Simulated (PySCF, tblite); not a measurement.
**C₄H₅B₂FO: geometry, infrared bands and NMR shifts**

What infrared bands and NMR shifts should C₄H₅B₂FO (`Bc1ccoc1BF`) show?

Programs: tblite 0.8.0 and PySCF 2.14.0, with density-fitted response routines of our own. Each step states its level of theory. These are calculated values for one molecule in the gas phase, unless marked as measured. Atoms are numbered from 0 throughout.

**1. The starting structure**

13 atoms, charge 0, multiplicity 1; geometry from: force field or distance geometry start.

Bonds of the start (Å): B0–C1 1.56, C1–C2 1.38, C2–C3 1.36, C3–O4 1.31, O4–C5 1.32, C5–B6 1.57, B6–F7 1.45, C5–C1 1.39, B0–H8 1.18, B0–H9 1.17, C2–H10 1.09, C3–H11 1.10, B6–H12 1.17.

**2. Geometry optimisation with GFN2-xTB**

The job: settings as JSON, then the geometry in Å.

```
{"job": {"kind": "relax", "xc": "GFN2-xTB", "basis": "xTB"}, "charge": 0, "multiplicity": 1}
B     -0.626200     1.829100    -0.440100
C     -0.466100     0.343700    -0.003100
C     -1.447400    -0.463600     0.532100
C     -0.869400    -1.675400     0.769300
O      0.397700    -1.646000     0.442500
C      0.674200    -0.449500    -0.033900
B      2.106000    -0.038600    -0.540400
F      3.189200    -0.998200    -0.496900
H     -1.682400     2.355600    -0.337200
H      0.271900     2.441100    -0.872800
H     -2.491800    -0.190200     0.706600
H     -1.366800    -2.554300     1.193900
H      2.306600     1.046900    -0.938000
```

The run is started by

```
$ OMP_NUM_THREADS=1 python probes_run.py task.json out
```

The driver reads the jobs from task.json and runs them one after another.

The program printed:

```text
step      E/eV     max force
  0    -609.25999    3.276
  1    -609.56576    1.820
  2    -609.62796    0.949
  3    -609.64674    0.510
  4    -609.65990    0.287
  5    -609.66501    0.223
  6    -609.66847    0.127
  7    -609.67049    0.142
  8    -609.67286    0.149
  9    -609.67476    0.128
 10    -609.67621    0.085
 11    -609.67701    0.062
 12    -609.67769    0.079
 13    -609.67868    0.114
 14    -609.68015    0.134
 15    -609.68175    0.098
 16    -609.68279    0.077
 17    -609.68325    0.063
 18    -609.68353    0.053
 19    -609.68379    0.049
 20    -609.68400    0.046
 21    -609.68416    0.041
 22    -609.68427    0.029
 23    -609.68434    0.026
 24    -609.68437    0.016
 25    -609.68440    0.016
 26    -609.68443    0.017
 27    -609.68446    0.016
 28    -609.68449    0.019
 29    -609.68454    0.022
 30    -609.68459    0.027
 31    -609.68465    0.021
 32    -609.68468    0.012
 33    -609.68470    0.009
```

Along the way: (not every step is listed)

| step | energy from step 0 (eV) | largest force (eV/Å) |
| --- | --- | --- |
| 0 | 0.0000 | 3.2762 |
| 1 | -0.3058 | 1.8198 |
| 2 | -0.3680 | 0.9491 |
| 3 | -0.3868 | 0.5097 |
| 4 | -0.3999 | 0.2870 |
| 5 | -0.4050 | 0.2226 |
| 6 | -0.4085 | 0.1272 |
| 7 | -0.4105 | 0.1417 |
| 8 | -0.4129 | 0.1487 |
| 10 | -0.4162 | 0.0854 |
| 12 | -0.4177 | 0.0787 |
| 14 | -0.4202 | 0.1337 |
| 16 | -0.4228 | 0.0770 |
| 18 | -0.4235 | 0.0534 |
| 20 | -0.4240 | 0.0457 |
| 22 | -0.4243 | 0.0291 |
| 24 | -0.4244 | 0.0161 |
| 26 | -0.4244 | 0.0172 |
| 28 | -0.4245 | 0.0188 |
| 29 | -0.4245 | 0.0225 |
| 30 | -0.4246 | 0.0266 |
| 31 | -0.4247 | 0.0205 |
| 32 | -0.4247 | 0.0117 |
| 33 | -0.4247 | 0.0088 |

Distances of close pairs at the start and the end, largest changes first:

| bond | before (Å) | after (Å) | change (Å) |
| --- | --- | --- | --- |
| B6–F7 | 1.448 | 1.319 | -0.129 |
| C1–C2 | 1.379 | 1.424 | +0.045 |
| O4–C5 | 1.317 | 1.355 | +0.038 |
| C5–B6 | 1.573 | 1.539 | -0.035 |
| C3–O4 | 1.309 | 1.333 | +0.024 |
| C2–H10 | 1.094 | 1.071 | -0.023 |
| B0–C1 | 1.557 | 1.534 | -0.022 |
| C3–H11 | 1.096 | 1.074 | -0.022 |

The final coordinates are the input of the step that follows.

**3. Infrared spectrum with GFN2-xTB**

The job: settings as JSON, then the geometry in Å.

```
{"job": {"kind": "ir", "xc": "GFN2-xTB", "basis": "xTB"}, "charge": 0, "multiplicity": 1}
B     -0.651212     1.852123    -0.440993
C     -0.473446     0.391125    -0.007241
C     -1.474871    -0.464330     0.533401
C     -0.878733    -1.665262     0.773301
O      0.408529    -1.631330     0.428918
C      0.687200    -0.394332    -0.049903
B      2.112664    -0.066347    -0.527165
F      3.037105    -1.004725    -0.458122
H     -1.701340     2.353107    -0.333440
H      0.250599     2.452428    -0.873023
H     -2.499121    -0.210162     0.714901
H     -1.257983    -2.586410     1.174150
H      2.436223     0.974601    -0.952512
```

The program printed:

```text
mode    cm-1     km/mol
  1      89.1      0.34
  2     146.7      1.34
  3     156.5      1.06
  4     165.5      0.01
  5     246.7      1.12
  6     254.3      0.60
  7     431.6      5.95
  8     600.8      3.41
  9     614.5     14.48
 10     640.0     15.41
 11     738.0     94.66
 12     739.2     40.82
 13     798.8     39.21
 14     821.0    124.53
 15     823.6     26.97
 16     844.0      0.01
 17     879.2     12.61
 18    1008.9     11.08
 19    1050.7      6.12
 20    1078.1     37.85
 21    1137.2      9.73
 22    1178.7     42.17
 23    1196.8      2.75
 24    1241.1      6.69
 25    1276.3    524.77
 26    1369.1    168.12
 27    1441.3    133.74
 28    1516.5     25.04
 29    2651.3     33.13
 30    2657.0    177.73
 31    2699.1    122.41
 32    3151.4      5.13
 33    3185.6     15.02
```

The strongest bands and the atoms that carry them (share of the mass-weighted mode):

| cm⁻¹ | km/mol | atoms |
| --- | --- | --- |
| 738 | 94.7 | H12 40 %, B6 31 %, C5 21 % |
| 821 | 124.5 | H8 30 %, H9 28 %, B0 24 % |
| 1179 | 42.2 | H9 30 %, H8 25 % |
| 1276 | 524.8 | B6 50 %, F7 16 %, C1 16 % |
| 1369 | 168.1 | C1 29 %, C2 25 %, C5 24 % |
| 1441 | 133.7 | C1 30 %, C3 27 %, C2 15 %, C5 15 % |
| 2657 | 177.7 | H8 54 %, H12 27 %, H9 13 % |
| 2699 | 122.4 | H9 69 %, H8 20 %, B0 11 % |

**4. NMR shieldings: PBE0/pcSseg-1**

Same as in step 3 but for these lines:

```diff
@@ -1,2 +1,2 @@
-{"job": {"kind": "ir", "xc": "GFN2-xTB", "basis": "xTB"}, "charge": 0, "multiplicity": 1}
+{"job": {"kind": "nmr", "xc": "PBE0", "basis": "pcSseg-1"}, "charge": 0, "multiplicity": 1}
 B     -0.651212     1.852123    -0.440993
```

Level: GIAO PBE0/pcSseg-1 NMR shielding, non-relativistic, gas phase.

The program printed:

```text
coarse grid: 11792 points
cycle   1  E = -379.6287865759  dE =  1.289e+00  |g| = 5.574e-01  |ddm| = 3.369e+00
cycle   2  E = -379.5799856863  dE =  4.880e-02  |g| = 8.051e-01  |ddm| = 9.519e-01
cycle   3  E = -379.6875278873  dE = -1.075e-01  |g| = 6.553e-02  |ddm| = 5.607e-01
cycle   4  E = -379.6882326933  dE = -7.048e-04  |g| = 3.110e-02  |ddm| = 8.288e-02
cycle   5  E = -379.6884326337  dE = -1.999e-04  |g| = 1.165e-02  |ddm| = 3.656e-02
cycle   6  E = -379.6884634147  dE = -3.078e-05  |g| = 2.989e-03  |ddm| = 1.059e-02
cycle   7  E = -379.6884654852  dE = -2.071e-06  |g| = 8.876e-04  |ddm| = 2.979e-03
final grid: 116920 points
cycle   8  E = -379.7475611979  dE = -4.573e-05  |g| = 1.029e-02  |ddm| = 3.227e-02
cycle   9  E = -379.7475236585  dE =  3.754e-05  |g| = 1.742e-02  |ddm| = 1.769e-02
cycle  10  E = -379.7475813019  dE = -5.764e-05  |g| = 2.170e-03  |ddm| = 1.194e-02
cycle  11  E = -379.7475824360  dE = -1.134e-06  |g| = 3.933e-04  |ddm| = 2.205e-03
cycle  12  E = -379.7475824720  dE = -3.595e-08  |g| = 1.194e-04  |ddm| = 4.141e-04
cycle  13  E = -379.7475824754  dE = -3.396e-09  |g| = 4.422e-05  |ddm| = 1.414e-04
cycle  14  E = -379.7475824758  dE = -4.738e-10  |g| = 8.478e-06  |ddm| = 4.220e-05
converged SCF energy = -379.7475824758

GIAO shielding tensors (ppm)
atom      isotropic    diamagn.    paramagn.     s11        s22        s33       span
  0 B       30.503     193.403    -162.901    -27.882    -13.927    133.317    161.199
  1 C       31.238     253.422    -222.184    -58.301    -19.337    171.352    229.654
  2 C       57.635     255.054    -197.419    -29.094     53.737    148.261    177.355
  3 C       32.324     252.710    -220.386    -53.486     42.843    107.615    161.101
  4 O       -5.513     398.062    -403.575   -175.938    -97.040    256.439    432.377
  5 C       10.334     256.851    -246.517    -68.629     -3.909    103.538    172.167
  6 B       60.293     190.707    -130.414     26.700     63.349     90.831     64.130
  7 F      214.351     465.351    -251.000     15.191    110.021    517.840    502.648
  8 H       24.190      30.088      -5.898     18.889     26.193     27.488      8.599
  9 H       24.178      30.617      -6.440     18.901     26.054     27.579      8.678
 10 H       24.467      32.298      -7.831     22.676     24.478     26.246      3.570
 11 H       23.713      29.816      -6.103     20.776     24.569     25.793      5.017
 12 H       26.052      29.696      -3.644     23.118     27.239     27.798      4.680
```

It took 23 s on 1 thread of Arm Neoverse V1, shared host; peak memory 0.73 GiB.

The references, computed at this level on geometries of the same kind, shield at (ppm): 1H TMS 31.72, 13C TMS 186.9, 19F CFCl3 170.9, 17O H2O 336.1, 11B BF3·OEt2 100.1. Their shielding less the atom's gives the shift. The references are single molecules in the gas phase, so shifts against H2O, NH3, PH3, H3PO4 or CFCl3 are not on the usual liquid scales and can be off by tens of ppm. Atoms listed in one row are averaged.

| atoms | environment | σ (ppm) | δ (ppm) | δ scaled to CDCl3 |
| --- | --- | --- | --- | --- |
| C5 | substituted aromatic carbon next to the ring oxygen | 10.3 | 176.6 | 170.4 |
| C1 | substituted aromatic carbon | 31.2 | 155.7 | 150.0 |
| C3 | aromatic CH next to the ring oxygen | 32.3 | 154.6 | 149.0 |
| C2 | aromatic CH | 57.6 | 129.3 | 124.3 |
| H11 | hydrogen on an aromatic CH next to the ring oxygen | 23.71 | 8.00 | 7.65 |
| H8, H9 | hydrogen on a boron bonded to C | 24.18 | 7.53 | – |
| H10 | hydrogen on an aromatic CH | 24.47 | 7.25 | 6.94 |
| H12 | hydrogen on a boron bonded to C, F | 26.05 | 5.67 | – |
| B0 | boron bonded to C, 2 H | 30.5 | 69.6 | – |
| B6 | boron bonded to C, F, H | 60.3 | 39.8 | – |
| O4 | aromatic ring oxygen | -5.5 | 341.6 | – |
| F7 | fluorine bonded to B | 214.4 | -43.4 | – |

The scaled column applies a straight-line fit of computed shieldings to shifts measured in CDCl3, and one for carbons that bear F (root-mean-square error 0.16 ppm for H, 1.9 ppm for C).

The run also stored atomic charges by several schemes (e):

| atoms | Mulliken | IAO | Hirshfeld | ESP fit |
| --- | --- | --- | --- | --- |
| B0 | 0.24 | 0.01 | 0.13 | 0.20 |
| C1 | -0.32 | -0.14 | -0.09 | 0.01 |
| C2 | -0.15 | -0.20 | -0.07 | -0.39 |
| C3 | 0.20 | 0.04 | 0.03 | 0.08 |
| O4 | -0.35 | -0.19 | -0.04 | -0.19 |
| C5 | 0.08 | 0.03 | -0.01 | 0.07 |
| B6 | 0.50 | 0.37 | 0.21 | 0.40 |
| F7 | -0.28 | -0.30 | -0.13 | -0.24 |

Mayer bond orders: B0–C1 1.06, C1–C2 1.27, C2–C3 1.56, C3–O4 1.12, O4–C5 1.02, C5–B6 1.01, B6–F7 1.17, C5–C1 1.41.

Ring of atoms C1, C2, C3, O4, C5: NICS(0) -10.3, NICS(1) -10.9, NICS(1)zz -27.5 ppm (means of both faces).

**5. Summary of results**

| quantity | value |
| --- | --- |
| strongest single infrared mode (GFN2-xTB) | 1276 cm⁻¹, 525 km/mol |
| zero-point energy (GFN2-xTB) | 52.6 kcal/mol |
| 13C shifts against TMS (PBE0/pcSseg-1) | 176.6, 155.7, 154.6, 129.3 ppm |
| 1H shifts against TMS (PBE0/pcSseg-1, means over atoms taken as alike) | 8.00, 7.53, 7.25, 5.67 ppm |
| 11B shifts against BF3·OEt2 (PBE0/pcSseg-1) | 69.6, 39.8 ppm |
| 17O shifts against H2O (PBE0/pcSseg-1) | 341.6 ppm |
| 19F shifts against CFCl3 (PBE0/pcSseg-1) | -43.4 ppm |

What this shows: Relaxing lowered the energy by 0.425 eV in 33 steps; the close pair that moved most is B6–F7, from 1.448 to 1.319 Å. No mode is imaginary among the 33: a minimum at this level. The strongest single mode, at 1276 cm⁻¹, has its largest shares on B6, F7 and C1 (the list is cut at 3 atoms). GFN2-xTB is a fitted tight-binding method: band positions and strengths are rough. Its intensities can rank the bands wrongly. At PBE0/pcSseg-1: Shielding is most anisotropic at F7 (span 503 ppm, paramagnetic term -251 ppm). NICS(1)zz of -28 ppm above the planar ring from C1 marks a diatropic (aromatic) ring current.
